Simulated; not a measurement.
# SnAs: candidate structures, part 2 of 3

Which of 2 starting structures gives the lowest energy for SnAs? Each is relaxed alike.

DFT PBE, scalar-relativistic, plane waves, PAW.

## (9) Quick check of gap, pressure and forces (candidate B)

File input.yaml:

```yaml
crystal:
  lattice:
    - [3.7235244516, 0.0, 0.0]
    - [-1.8617622258, 3.2246667667, 0.0]
    - [0.0, 0.0, 3.6317343418]
  atoms:
    - { symbol: Sn, position: [0.0, 0.0, 0.0] }
    - { symbol: As, position: [0.6666666667, 0.3333333333, 0.5] }
basis:
  ecutwfc: 420
kpoints:
  mp_grid: { grid: [6, 6, 6] }
hamiltonian:
  xc: pbe
scf:
  occupations: { method: gaussian, width: 0.1 }
  lower_state_search: "off"
output:
  forces: true
  stress: true
  eigenvalues: true
```

The run is started by

```bash
> dft run input.yaml --threads 1 --pin off --max-ram 2560MiB --backend cpu --events-out ev --progress --plain --runs-dir out
```

The program printed, cut to the lines that bear on the results:

```text
Warning: RAYON_NUM_THREADS=1 ignored (pool sized by the plan → 1); use --threads N
[...]
Pseudopotentials: kind: paw
Pseudopotential: Sn, paw, valence charge 14, recommended cutoff 420 eV (normal), Sn.paw
Pseudopotential: As, paw, valence charge 15, recommended cutoff 420 eV (normal), As.paw
Functional definition: PBE
[...]
Crystal: 2 atoms, lattice volume = 43.607 Å³
[...]
--- Stress (GPa, compression-positive) ---
       10.608763      -0.000000       0.000000
       -0.000000      10.608763       0.000000
        0.000000       0.000000       8.811175
  P = ⅓ Tr σ = 10.0096 GPa (100.096 kbar)
--- Band table (eV; the first three rows and the last of 28) ---
  k-point 0: bands = ["-23.2968", "-23.2914", "-23.2914", "-23.2756", "-23.2756", "-9.3897", "-9.3659", "-9.3659", "-9.3145", "-9.3145", "-1.5097", "9.2915", "9.7775", "11.6548", "11.6548", "16.0379", "16.0379", "16.3314", "19.6996"]
[...]
```

It took 2.5 s on 1 thread of Arm Neoverse V1, shared host; peak memory 0.31 GiB.

The probe gives pressure 10.0 GPa, largest force 0.00 eV/Å, gap on this mesh none (metal). Stress or forces are large, so a loose relaxation on a coarse mesh comes first.

## (10) Rough relaxation on the coarse mesh (candidate B)

input.yaml: that of step 9 with these lines changed.

```diff
@@ -21 +21,6 @@
   eigenvalues: true
+relax:
+  adjacent_minimum: "off"
+  f_tol: 0.04
+  max_steps: 70
+  cell: { stress_tol: 0.4 }
```

The run is started by

```bash
> dft run input.yaml --threads 1 --pin off --max-ram 2560MiB --backend cpu --events-out ev --progress --plain --runs-dir out
```

The program printed:

```text
Warning: RAYON_NUM_THREADS=1 ignored (pool sized by the plan → 1); use --threads N
Engine: dft, aarch64-unknown-linux-gnu
Pseudopotentials: kind: paw
Pseudopotential: Sn, paw, valence charge 14, recommended cutoff 420 eV (normal), Sn.paw
Pseudopotential: As, paw, valence charge 15, recommended cutoff 420 eV (normal), As.paw
Functional definition: PBE
  parameter kappa = 0.804
  parameter beta = 0.06672455060314922
  exchange = pbe_x(kappa = kappa, mu = beta*pi^2/3)
  correlation = pbe_c(beta = beta)
Crystal: 2 atoms, lattice volume = 43.607 Å³
Basis set: ecut = 420 eV, 877 PW (Γ), exchange–correlation on 50×50×50 points (8 copies of the dense FFT grid, shifted against one another)
Bands: 19, of which v1, the nominal top of the filled ones, is band 15 counted from 1 (14 counted from 0)
Symmetry: 12 space group operations
Space group: P-6m2 (ITA 187), of the structure as read, at distance tolerance 3.5e-5 Å
k-points: 28 of 216 (time reversal used)
Non-local potential: Sn, projectors of the file, l = 0: 2, l = 1: 2, l = 2: 2, l = 3: 2
Non-local potential: As, projectors of the file, l = 0: 2, l = 1: 2, l = 2: 3, l = 3: 1
PAW form: soft (Blöchl's): semilocal exchange-correlation on the pseudo side does not see the compensation charge
PAW one-centre angular grid: Sn, 590 points (default); XC on 64 Gauss nodes
PAW one-centre angular grid: As, 590 points (default); XC on 64 Gauss nodes
Initial density: superposition of atomic densities (neutral atoms: chi_scale 0, normalization atom), corrected by the library's trained network
Initial wavefunctions: pseudopotential atomic-orbital guess
Functional: x = pbe(κ = 0.804, μ = 0.2195149727645171), c = pbe(β = 0.06672455060314922)
SCF iter   1: F=—  HF=-10879.990940 eV  |F-HF|=—  |Δ(HF+E_count)|=         —  Δρ=2.58e-3  dr2=1.54e-3  ethr=1.77e-3  ⟨swp⟩=5.4  Hψ=2531  notcnv=0
preconditioner: auto → none  [metal: Δε(μ)=0.047 eV  Ē_g=18.664 eV  σ=0.100 eV  W_gap=0.25  n_scr=8 (ndim 8)  ℏωp=24.5 eV  f_vac=0.000  D(μ)=1.00/eV (n_scr^D=8)  sad-step TF]
SCF iter   2: F=—  HF=-10879.990951 eV  |F-HF|=—  |Δ(HF+E_count)|=   1.02e-5  Δρ=1.53e-3  dr2=6.16e-4  ethr=5.32e-6  ⟨swp⟩=2.5  Hψ=1027  notcnv=0
SCF iter   3: F=—  HF=-10879.991502 eV  |F-HF|=—  |Δ(HF+E_count)|=   5.51e-4  Δρ=5.65e-4  dr2=1.16e-4  ethr=2.12e-6  ⟨swp⟩=2.1  Hψ=917  notcnv=0
SCF iter   4: F=—  HF=-10879.991429 eV  |F-HF|=—  |Δ(HF+E_count)|=   7.26e-5  Δρ=1.71e-4  dr2=9.21e-6  ethr=3.99e-7  ⟨swp⟩=2.0  Hψ=923  notcnv=0
SCF iter   5: F=—  HF=-10879.991430 eV  |F-HF|=—  |Δ(HF+E_count)|=   8.39e-7  Δρ=1.37e-4  dr2=5.91e-6  ethr=3.17e-8  ⟨swp⟩=2.0  Hψ=787  notcnv=0
SCF iter   6: F=—  HF=-10879.991427 eV  |F-HF|=—  |Δ(HF+E_count)|=   3.59e-6  Δρ=4.84e-5  dr2=6.56e-7  ethr=2.04e-8  ⟨swp⟩=2.0  Hψ=769  notcnv=0
SCF iter   7: F=-10879.991426 eV  HF=-10879.991426 eV  |F-HF|=9.26e-8  |Δ(HF+E_count)|=   3.35e-7  Δρ=1.60e-5  dr2=7.16e-8  ethr=3.45e-10  ⟨swp⟩=5.0  Hψ=2160  notcnv=0
SCF 1 converged in 7 iterations: F = -10879.991426 eV  dr2 = 7.16e-8
relax step   1: F+E_penalty+E_count = -10879.99142630 eV  Δ(F+E_penalty+E_count) = +0.000e0 eV  max|allowed force component| = 1.156e-17 eV/Å  Δτ_max = 0.0000 Å  P = +10.010 GPa  Ω = 43.607 Å³  (7 SCF iters, dr2 threshold 1.00e-7 eV, accepted)
Crystal: 2 atoms, lattice volume = 49.481 Å³
Basis set: ecut = 420 eV, 961 PW (Γ), exchange–correlation on 50×50×50 points (8 copies of the dense FFT grid, shifted against one another)
Initial density: handed on by an earlier stage of this run
Initial wavefunctions: those handed on with the density
iter 1 solved again at ethr=1.98e-5 eV; its pass at ethr=3.10e-3 eV (dr2=5.74e-3 eV) is discarded
SCF iter   1: F=—  HF=-10880.159622 eV  |F-HF|=—  |Δ(HF+E_count)|=         —  Δρ=3.31e-3  dr2=5.81e-3  ethr=1.98e-5  ⟨swp⟩=1.3  Hψ=3572  notcnv=0
preconditioner: auto → none  [insulator: Δε(μ)=0.120 eV  Ē_g=18.100 eV  σ=0.100 eV  W_gap=0.59  n_scr=8 (ndim 8)  ℏωp=23.0 eV  f_vac=0.003  D(μ)=1.34/eV (n_scr^D=8)  ε∞_Penn≈2.6]
SCF iter   2: F=—  HF=-10880.159794 eV  |F-HF|=—  |Δ(HF+E_count)|=   1.71e-4  Δρ=1.64e-3  dr2=1.39e-3  ethr=1.98e-5  ⟨swp⟩=1.0  Hψ=533  notcnv=0
SCF iter   3: F=—  HF=-10880.160064 eV  |F-HF|=—  |Δ(HF+E_count)|=   2.71e-4  Δρ=1.94e-4  dr2=1.17e-5  ethr=4.78e-6  ⟨swp⟩=2.0  Hψ=654  notcnv=0
SCF iter   4: F=—  HF=-10880.160064 eV  |F-HF|=—  |Δ(HF+E_count)|=   5.11e-7  Δρ=7.17e-5  dr2=1.53e-6  ethr=4.02e-8  ⟨swp⟩=2.0  Hψ=941  notcnv=0
iter 5 did not close the SCF: its close was put off for the readings that it lacked (scf_convergence_deferred on its scf_iter line)
SCF iter   5: F=-10880.160065 eV  HF=-10880.160065 eV  |F-HF|=3.44e-8  |Δ(HF+E_count)|=   1.36e-6  Δρ=1.55e-5  dr2=1.50e-7  ethr=5.27e-9  ⟨swp⟩=2.0  Hψ=938  notcnv=0
SCF iter   6: F=-10880.160065 eV  HF=-10880.160065 eV  |F-HF|=1.24e-9  |Δ(HF+E_count)|=   3.12e-8  Δρ=3.73e-6  dr2=7.18e-9  ethr=5.17e-10  ⟨swp⟩=2.9  Hψ=2042  notcnv=0
SCF 2 converged in 6 iterations: F = -10880.160065 eV  dr2 = 7.18e-9
relax step   2: F+E_penalty+E_count = -10880.16006509 eV  Δ(F+E_penalty+E_count) = -1.686e-1 eV  max|allowed force component| = 5.016e-17 eV/Å  Δτ_max = 0.0000 Å  P = +0.149 GPa  Ω = 49.481 Å³  energy of the carried Pulay correction = -1.707e-3 eV  (6 SCF iters, dr2 threshold 2.00e-7 eV, accepted)
Crystal: 2 atoms, lattice volume = 49.735 Å³
iter 1 solved again at ethr=5.49e-6 eV; its pass at ethr=3.10e-3 eV (dr2=1.59e-3 eV) is discarded
SCF iter   1: F=—  HF=-10880.168013 eV  |F-HF|=—  |Δ(HF+E_count)|=         —  Δρ=1.77e-3  dr2=1.55e-3  ethr=5.49e-6  ⟨swp⟩=2.0  Hψ=3511  notcnv=0
preconditioner: auto → none  [metal: Δε(μ)=0.013 eV  Ē_g=18.113 eV  σ=0.100 eV  W_gap=0.07  n_scr=8 (ndim 8)  ℏωp=23.0 eV  f_vac=0.001  D(μ)=1.90/eV (n_scr^D=20)]
SCF iter   2: F=—  HF=-10880.167826 eV  |F-HF|=—  |Δ(HF+E_count)|=   1.87e-4  Δρ=7.70e-4  dr2=2.72e-4  ethr=5.35e-6  ⟨swp⟩=1.0  Hψ=533  notcnv=0
SCF iter   3: F=—  HF=-10880.167817 eV  |F-HF|=—  |Δ(HF+E_count)|=   9.23e-6  Δρ=7.78e-5  dr2=1.66e-6  ethr=9.38e-7  ⟨swp⟩=1.9  Hψ=591  notcnv=0
SCF iter   4: F=—  HF=-10880.167814 eV  |F-HF|=—  |Δ(HF+E_count)|=   3.22e-6  Δρ=2.49e-5  dr2=1.89e-7  ethr=5.73e-9  ⟨swp⟩=2.0  Hψ=942  notcnv=0
iter 5 did not close the SCF: its close was put off for the readings that it lacked (scf_convergence_deferred on its scf_iter line)
SCF iter   5: F=-10880.167814 eV  HF=-10880.167814 eV  |F-HF|=1.94e-9  |Δ(HF+E_count)|=   8.80e-8  Δρ=5.91e-6  dr2=1.73e-8  ethr=6.50e-10  ⟨swp⟩=2.0  Hψ=940  notcnv=0
SCF iter   6: F=-10880.167814 eV  HF=-10880.167814 eV  |F-HF|=6.42e-10  |Δ(HF+E_count)|=   4.04e-9  Δρ=1.73e-6  dr2=2.02e-9  ethr=5.97e-11  ⟨swp⟩=1.9  Hψ=1680  notcnv=0
SCF 3 converged in 6 iterations: F = -10880.167814 eV  dr2 = 2.02e-9
relax step   3: F+E_penalty+E_count = -10880.16781410 eV  Δ(F+E_penalty+E_count) = -7.749e-3 eV  max|allowed force component| = 5.855e-17 eV/Å  Δτ_max = 0.0000 Å  P = +0.303 GPa  Ω = 49.735 Å³  energy of the carried Pulay correction = -1.753e-3 eV  (6 SCF iters, dr2 threshold 2.00e-7 eV, accepted)
Crystal: 2 atoms, lattice volume = 50.215 Å³
iter 1 solved again at ethr=4.09e-6 eV; its pass at ethr=3.10e-3 eV (dr2=1.19e-3 eV) is discarded
SCF iter   1: F=—  HF=-10880.176429 eV  |F-HF|=—  |Δ(HF+E_count)|=         —  Δρ=1.72e-3  dr2=1.15e-3  ethr=4.09e-6  ⟨swp⟩=2.0  Hψ=3567  notcnv=0
preconditioner: auto → none  [insulator: Δε(μ)=0.171 eV  Ē_g=18.058 eV  σ=0.100 eV  W_gap=0.77  n_scr=8 (ndim 8)  ℏωp=22.8 eV  f_vac=0.004  D(μ)=0.70/eV (n_scr^D=0)  ε∞_Penn≈2.6]
SCF iter   2: F=—  HF=-10880.176306 eV  |F-HF|=—  |Δ(HF+E_count)|=   1.22e-4  Δρ=7.83e-4  dr2=2.21e-4  ethr=3.95e-6  ⟨swp⟩=1.1  Hψ=534  notcnv=0
SCF iter   3: F=—  HF=-10880.176314 eV  |F-HF|=—  |Δ(HF+E_count)|=   7.65e-6  Δρ=6.71e-5  dr2=1.42e-6  ethr=7.61e-7  ⟨swp⟩=2.0  Hψ=601  notcnv=0
SCF iter   4: F=—  HF=-10880.176306 eV  |F-HF|=—  |Δ(HF+E_count)|=   8.14e-6  Δρ=1.63e-5  dr2=1.15e-7  ethr=4.89e-9  ⟨swp⟩=2.0  Hψ=943  notcnv=0
iter 5 did not close the SCF: its close was put off for the readings that it lacked (scf_convergence_deferred on its scf_iter line)
SCF iter   5: F=-10880.176306 eV  HF=-10880.176306 eV  |F-HF|=6.11e-10  |Δ(HF+E_count)|=   1.68e-9  Δρ=4.45e-6  dr2=6.47e-9  ethr=3.95e-10  ⟨swp⟩=2.0  Hψ=938  notcnv=0
SCF iter   6: F=-10880.176306 eV  HF=-10880.176306 eV  |F-HF|=2.27e-10  |Δ(HF+E_count)|=   2.76e-9  Δρ=9.07e-7  dr2=4.66e-10  ethr=2.23e-11  ⟨swp⟩=1.6  Hψ=1641  notcnv=0
SCF 4 converged in 6 iterations: F = -10880.176306 eV  dr2 = 4.66e-10
relax step   4: F+E_penalty+E_count = -10880.17630589 eV  Δ(F+E_penalty+E_count) = -8.492e-3 eV  max|allowed force component| = 1.446e-17 eV/Å  Δτ_max = 0.0000 Å  P = +0.249 GPa  Ω = 50.215 Å³  energy of the carried Pulay correction = -1.861e-3 eV  (6 SCF iters, dr2 threshold 2.00e-7 eV, accepted)
Crystal: 2 atoms, lattice volume = 50.687 Å³
Basis set: ecut = 420 eV, 959 PW (Γ), exchange–correlation on 50×50×50 points (8 copies of the dense FFT grid, shifted against one another)
iter 1 solved again at ethr=6.25e-7 eV; its pass at ethr=3.10e-3 eV (dr2=1.81e-4 eV) is discarded
SCF iter   1: F=—  HF=-10880.172819 eV  |F-HF|=—  |Δ(HF+E_count)|=         —  Δρ=5.96e-4  dr2=1.88e-4  ethr=6.25e-7  ⟨swp⟩=2.9  Hψ=3710  notcnv=0
preconditioner: auto → none  [insulator: Δε(μ)=0.165 eV  Ē_g=18.015 eV  σ=0.100 eV  W_gap=0.76  n_scr=8 (ndim 8)  ℏωp=22.7 eV  f_vac=0.010  D(μ)=0.43/eV (n_scr^D=0)  ε∞_Penn≈2.6]
SCF iter   2: F=—  HF=-10880.172775 eV  |F-HF|=—  |Δ(HF+E_count)|=   4.42e-5  Δρ=2.61e-4  dr2=2.76e-5  ethr=6.25e-7  ⟨swp⟩=1.4  Hψ=547  notcnv=0
SCF iter   3: F=—  HF=-10880.172762 eV  |F-HF|=—  |Δ(HF+E_count)|=   1.31e-5  Δρ=3.86e-5  dr2=1.01e-6  ethr=9.53e-8  ⟨swp⟩=2.0  Hψ=657  notcnv=0
SCF iter   4: F=—  HF=-10880.172761 eV  |F-HF|=—  |Δ(HF+E_count)|=   2.56e-7  Δρ=1.95e-5  dr2=2.58e-7  ethr=3.47e-9  ⟨swp⟩=2.0  Hψ=755  notcnv=0
SCF iter   5: F=—  HF=-10880.172761 eV  |F-HF|=—  |Δ(HF+E_count)|=   3.41e-9  Δρ=3.91e-6  dr2=1.16e-8  ethr=8.90e-10  ⟨swp⟩=2.1  Hψ=937  notcnv=0
SCF iter   6: F=-10880.172761 eV  HF=-10880.172761 eV  |F-HF|=1.60e-10  |Δ(HF+E_count)|=   3.35e-9  Δρ=7.79e-7  dr2=1.89e-10  ethr=4.41e-12  ⟨swp⟩=5.3  Hψ=2226  notcnv=0
SCF 5 converged in 6 iterations: F = -10880.172761 eV  dr2 = 1.89e-10
relax step   5: F+E_penalty+E_count = -10880.17276130 eV  Δ(F+E_penalty+E_count) = +3.545e-3 eV  max|allowed force component| = 2.761e-17 eV/Å  Δτ_max = 0.0000 Å  P = +0.119 GPa  Ω = 50.687 Å³  energy of the carried Pulay correction = -1.972e-3 eV  (6 SCF iters, rejected (line search))
Crystal: 2 atoms, lattice volume = 50.488 Å³
iter 1 solved again at ethr=5.92e-7 eV; its pass at ethr=3.10e-3 eV (dr2=1.72e-4 eV) is discarded
SCF iter   1: F=—  HF=-10880.176685 eV  |F-HF|=—  |Δ(HF+E_count)|=         —  Δρ=5.01e-4  dr2=1.52e-4  ethr=5.92e-7  ⟨swp⟩=2.9  Hψ=3656  notcnv=0
preconditioner: auto → none  [insulator: Δε(μ)=0.166 eV  Ē_g=18.023 eV  σ=0.100 eV  W_gap=0.72  n_scr=8 (ndim 8)  ℏωp=22.8 eV  f_vac=0.006  D(μ)=0.65/eV (n_scr^D=0)  ε∞_Penn≈2.6]
SCF iter   2: F=—  HF=-10880.176640 eV  |F-HF|=—  |Δ(HF+E_count)|=   4.47e-5  Δρ=2.06e-4  dr2=2.06e-5  ethr=5.23e-7  ⟨swp⟩=1.3  Hψ=542  notcnv=0
SCF iter   3: F=—  HF=-10880.176624 eV  |F-HF|=—  |Δ(HF+E_count)|=   1.59e-5  Δρ=2.55e-5  dr2=2.58e-7  ethr=7.11e-8  ⟨swp⟩=2.0  Hψ=658  notcnv=0
SCF iter   4: F=—  HF=-10880.176621 eV  |F-HF|=—  |Δ(HF+E_count)|=   3.09e-6  Δρ=8.17e-6  dr2=2.26e-8  ethr=8.89e-10  ⟨swp⟩=2.0  Hψ=940  notcnv=0
SCF iter   5: F=—  HF=-10880.176621 eV  |F-HF|=—  |Δ(HF+E_count)|=   1.91e-9  Δρ=1.84e-6  dr2=1.38e-9  ethr=7.79e-11  ⟨swp⟩=2.0  Hψ=940  notcnv=0
SCF iter   6: F=-10880.176621 eV  HF=-10880.176621 eV  |F-HF|=3.27e-11  |Δ(HF+E_count)|=  4.04e-10  Δρ=3.05e-7  dr2=3.05e-11  ethr=4.41e-12  ⟨swp⟩=4.7  Hψ=1867  notcnv=0
SCF 6 converged in 6 iterations: F = -10880.176621 eV  dr2 = 3.05e-11
relax step   6: F+E_penalty+E_count = -10880.17662102 eV  Δ(F+E_penalty+E_count) = -3.151e-4 eV  max|allowed force component| = 4.481e-18 eV/Å  Δτ_max = 0.0000 Å  P = +0.002 GPa  Ω = 50.488 Å³  energy of the carried Pulay correction = -1.931e-3 eV  (6 SCF iters, accepted)
Basis set: ecut = 420 eV, 961 PW (Γ), exchange–correlation on 54×54×50 points (8 copies of the dense FFT grid, shifted against one another)
Initial wavefunctions: pseudopotential atomic-orbital guess (no wavefunctions were taken with the density)
iter 1 solved again at ethr=1.63e-7 eV; its pass at ethr=3.10e-3 eV (dr2=4.73e-5 eV) is discarded
SCF iter   1: F=—  HF=-10880.179036 eV  |F-HF|=—  |Δ(HF+E_count)|=         —  Δρ=1.63e-4  dr2=1.52e-6  ethr=1.63e-7  ⟨swp⟩=2.6  Hψ=3749  notcnv=0
preconditioner: auto → none  [insulator: Δε(μ)=0.161 eV  Ē_g=18.026 eV  σ=0.100 eV  W_gap=0.71  n_scr=8 (ndim 8)  ℏωp=22.8 eV  f_vac=0.005  D(μ)=0.66/eV (n_scr^D=0)  ε∞_Penn≈2.6]
SCF iter   2: F=—  HF=-10880.179048 eV  |F-HF|=—  |Δ(HF+E_count)|=   1.17e-5  Δρ=8.14e-5  dr2=3.84e-7  ethr=5.23e-9  ⟨swp⟩=2.0  Hψ=797  notcnv=0
SCF iter   3: F=—  HF=-10880.179056 eV  |F-HF|=—  |Δ(HF+E_count)|=   8.33e-6  Δρ=1.27e-5  dr2=1.24e-8  ethr=1.32e-9  ⟨swp⟩=2.0  Hψ=664  notcnv=0
iter 4 did not close the SCF: its close was put off for the readings that it lacked (scf_convergence_deferred on its scf_iter line)
SCF iter   4: F=-10880.179056 eV  HF=-10880.179056 eV  |F-HF|=4.97e-10  |Δ(HF+E_count)|=   1.84e-7  Δρ=1.49e-6  dr2=3.87e-10  ethr=4.28e-11  ⟨swp⟩=2.0  Hψ=942  notcnv=0
iter 5 did not close the SCF: its close was put off for the readings that it lacked (scf_convergence_deferred on its scf_iter line)
SCF iter   5: F=-10880.179056 eV  HF=-10880.179056 eV  |F-HF|=1.82e-11  |Δ(HF+E_count)|=  5.42e-10  Δρ=1.98e-7  dr2=9.80e-12  ethr=1.34e-12  ⟨swp⟩=2.0  Hψ=939  notcnv=0
SCF iter   6: F=-10880.179056 eV  HF=-10880.179056 eV  |F-HF|=5.46e-12  |Δ(HF+E_count)|=  5.46e-12  Δρ=5.91e-8  dr2=9.49e-13  ethr=1.00e-12  ⟨swp⟩=2.0  Hψ=1579  notcnv=0
SCF 7 converged in 6 iterations: F = -10880.179056 eV  dr2 = 9.49e-13
relax step   7: F+E_penalty+E_count = -10880.17905604 eV  Δ(F+E_penalty+E_count) = -2.435e-3 eV  max|allowed force component| = 2.367e-18 eV/Å  Δτ_max = 0.0000 Å  P = +0.030 GPa  Ω = 50.488 Å³  stress off target by 6.11e-2 GPa  SCF on the basis re-selected at this cell (its energy is not comparable with the rows above)  (6 SCF iters)
basis re-selected at this cell: Δ(F+E_penalty+E_count) = -2.435e-3 eV, ΔP = +0.027 GPa vs the last step (what re-selecting the basis moved, of the pressure what is left beyond the Pulay correction that the steps carried, after the strain that the cell walked since its last selection, with what the two solves' SCF thresholds leave and, on support functions, any second-order correction that the steps lacked; it is no measure of the basis error at this ecutwfc). The dense FFT grid was sized anew with the basis: this SCF ran on 27×27×25 points, the steps before it on 25×25×25, so part of this shift can come from that change (see relax.cell in the input reference). This SCF's stress stands 6.11e-2 GPa from its target on what of the cell is left free (relax.cell.stress_tol is 4.00e-1 GPa) and its largest allowed force component is 2.37e-18 eV/Å (relax.f_tol is 4.00e-2 eV/Å): within both
SCF converged after 6 iterations
Free energy (F): -10880.179056 eV
Harris-Foulkes:  -10880.179056 eV  (|F-HF|=5.46e-12)
Internal energy: -10880.175754 eV  (E = F + TS)
E sigma→0 (E₀):  -10880.177405 eV
Entropy (-TS):   -0.003302 eV (-1.651 meV/atom)
Fermi energy:    10.141836 eV
--- Per-component energies (eV) ---
  E_band       = -327.418646
  E_kinetic    = 288.381798
  E_local      = -2626.459503  (includes V_loc(G=0)·N_el)
  E_nonlocal   = -703.280717
  E_hartree    = 1505.268523
  E_xc         = -461.564338
  E_vxc        = -174.919606  (∫ρ·V_xc dr)
  E_paw        = -5970.565786  (= ΣΔE_a)
  E_vpaw       = -121.677649  (= ΣTr[D̂ρ^β])
  E_aug_tail   = 0.000009  (compensation charges beyond the density's cutoff)
  E_ewald      = -2911.955741
  E_smearing   = -0.003302  (= −TS)
  E_closure    = 0.000000  (closes the sum)
  Σ components = -10880.179056   (vs F -10880.179056, Δ=0.00e0)
--- Forces (eV/Å), atoms counted from 1 ---
  atom   1  Sn    -0.00000000     0.00000000     0.00000000
  atom   2  As     0.00000000     0.00000000    -0.00000000
  max |Σ_I F_I| component: 4.52e-18 eV/Å
--- Stress (GPa, compression-positive) ---
        0.061061      -0.000000       0.000000
       -0.000000       0.061061       0.000000
        0.000000       0.000000      -0.033297
  P = ⅓ Tr σ = 0.0296 GPa (0.296 kbar)
--- Band table (eV; the first three rows and the last of 28) ---
  k-point 0: bands = ["-25.5626", "-25.5507", "-25.5507", "-25.5170", "-25.5170", "-11.5606", "-11.5132", "-11.5132", "-11.4929", "-11.4929", "-2.7737", "6.3694", "8.7611", "8.8415", "8.8415", "12.9890", "12.9890", "14.3485", "16.6353"]
  k-point 1: bands = ["-25.5614", "-25.5510", "-25.5510", "-25.5170", "-25.5170", "-11.5406", "-11.5120", "-11.5120", "-11.4999", "-11.4999", "-2.4861", "4.9780", "9.1057", "9.1057", "9.2352", "13.1406", "13.1406", "15.5750", "16.9427"]
  k-point 2: bands = ["-25.5590", "-25.5517", "-25.5517", "-25.5170", "-25.5170", "-11.5148", "-11.5148", "-11.5086", "-11.5086", "-11.5006", "-1.6865", "2.7788", "9.7766", "9.7766", "10.1936", "13.3119", "13.3119", "13.8507", "17.3788"]
  k-point 27: bands = ["-25.5571", "-25.5523", "-25.5522", "-25.5162", "-25.5161", "-11.5457", "-11.5345", "-11.4991", "-11.4924", "-11.4633", "0.2715", "4.3625", "5.4476", "5.5944", "7.9089", "8.9679", "15.7057", "17.2779", "18.5227"]
--- Relaxed structure (6 steps of the walk, 5 accepted, 1 SCFs on fresh bases) ---
  F+E_penalty+E_count = -10880.17905604 eV   max|allowed force component| = 2.367e-18 eV/Å   (the final SCF, on the basis selected at the relaxed cell)
  cell:  # Å, volume = 50.4879 Å³
    - [4.0280887044344444, 5.9763827693343155e-33, -4.900901651176023e-18]
    - [-2.0140443522172222, 3.4884271467373758, 2.4504508255880113e-18]
    - [-4.7800875390268915e-18, -1.3247855764595933e-34, 3.593009231268787]
  atoms:
    - { symbol: Sn, position: [-3.7007434155248937e-17, -1.831564496455988e-33, -6.62882304681695e-36] }
    - { symbol: As, position: [0.6666666666666665, 0.3333333333333333, 0.49999999999999994] }
```

Wall time 20 s (1 thread of Arm Neoverse V1, shared host); peak memory 0.34 GiB.

Relaxation path:

| step | E - E(step 1) (eV/cell) | largest force component (eV/Å) | pressure (GPa) | volume (Å³) |
| --- | --- | --- | --- | --- |
| 1 | 0.0000 | 0.0000 | 10.01 | 43.61 |
| 2 | -0.1686 | 0.0000 | 0.15 | 49.48 |
| 3 | -0.1764 | 0.0000 | 0.30 | 49.74 |
| 4 | -0.1849 | 0.0000 | 0.25 | 50.21 |
| 5 | -0.1813 | 0.0000 | 0.12 | 50.69 |
| 6 | -0.1852 | 0.0000 | 0.00 | 50.49 |
| 7 | -0.1876 | 0.0000 | 0.03 | 50.49 |

Step 1 is the start. Step 7 repeats the geometry before it on a plane-wave basis chosen anew for that cell, so its energy need not be comparable with the rows above. Step 5 was tried and not accepted.

|  | before | after | change |
| --- | --- | --- | --- |
| a (Å) | 3.724 | 4.028 | +8.2 % |
| b (Å) | 3.724 | 4.028 | +8.2 % |
| c (Å) | 3.632 | 3.593 | -1.1 % |
| volume (Å³/atom) | 21.80 | 25.24 | +15.8 % |
| shortest distance (Å) | 2.814 | 2.939 | +4.4 % |
| space group (0.01 Å) | P-6m2 | P-6m2 | same |

The run keeps the 12 symmetry operations of the start, so it could not have lowered the symmetry.

[end of part 2 of 3]
